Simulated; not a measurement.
# Ionising neptunium step by step, Np⁷²⁺ to Np⁹²⁺

One table from this session's results is given with a row withheld; the runs are named, their logs left out.

Method: scalar-relativistic Kohn-Sham, exchange-only LDA, spin-polarised, spherical densities, point nucleus; open shells are filled with parallel spins first. Code: a radial shooting solver on a logarithmic mesh, Libxc functionals.

**The atom as given**

```
element             : neptunium (Z = 93)
charges             : 72 to 92
first configuration : [Ar] 3d3
last configuration  : 1s1
```

Outer shells as boxes (Hund's rule):

Np⁷²⁺
```
[Ar] core
3d [↑ ][↑ ][↑ ][  ][  ]
```

Np⁹²⁺
```
1s [↑ ]
```

The first run:

Settings of this run:

```text
Z 93
configuration [Ar] 3d3
relativity scalar-relativistic
functional lda,
spin polarised
nucleus point
c 137.035999084
```

Among the steps run: Np⁷²⁺, [Ar] 3d3.

One of the session's tables, all rows but one given; the rest of the session is left out.

From the orbitals of this run (lengths in bohr):

```
  level      <r>  outermost maximum (interpolated)  90 % within  nodes
  2p up  0.05232                            0.0406       0.0855      0
2p down  0.05228                            0.0406       0.0854      0
  3s up   0.1390                             0.131        0.203      2
3s down        ?                                 ?            ?      ?
  3p up   0.1413                             0.133        0.210      1
3p down   0.1414                             0.133        0.210      1
  3d up   0.1265                             0.107        0.193      0
3d down   0.1267                             0.107        0.193      0
```

Q: Estimate the row for 3s down from the others.

The run gave: <r>: 0.1391; outermost maximum (interpolated): 0.131; 90 % within: 0.203; nodes: 2. In the column «<r>» it lies between 3s up (0.1390) and 3p up (0.1413).

Caveats from the session: Open shells are spherical and high-spin; term and fine-structure splittings are not resolved.

Timing: 21 timed runs behind this took 0.02 to 0.14 s of wall time each (median 0.1 s), on one thread (processor not recorded).
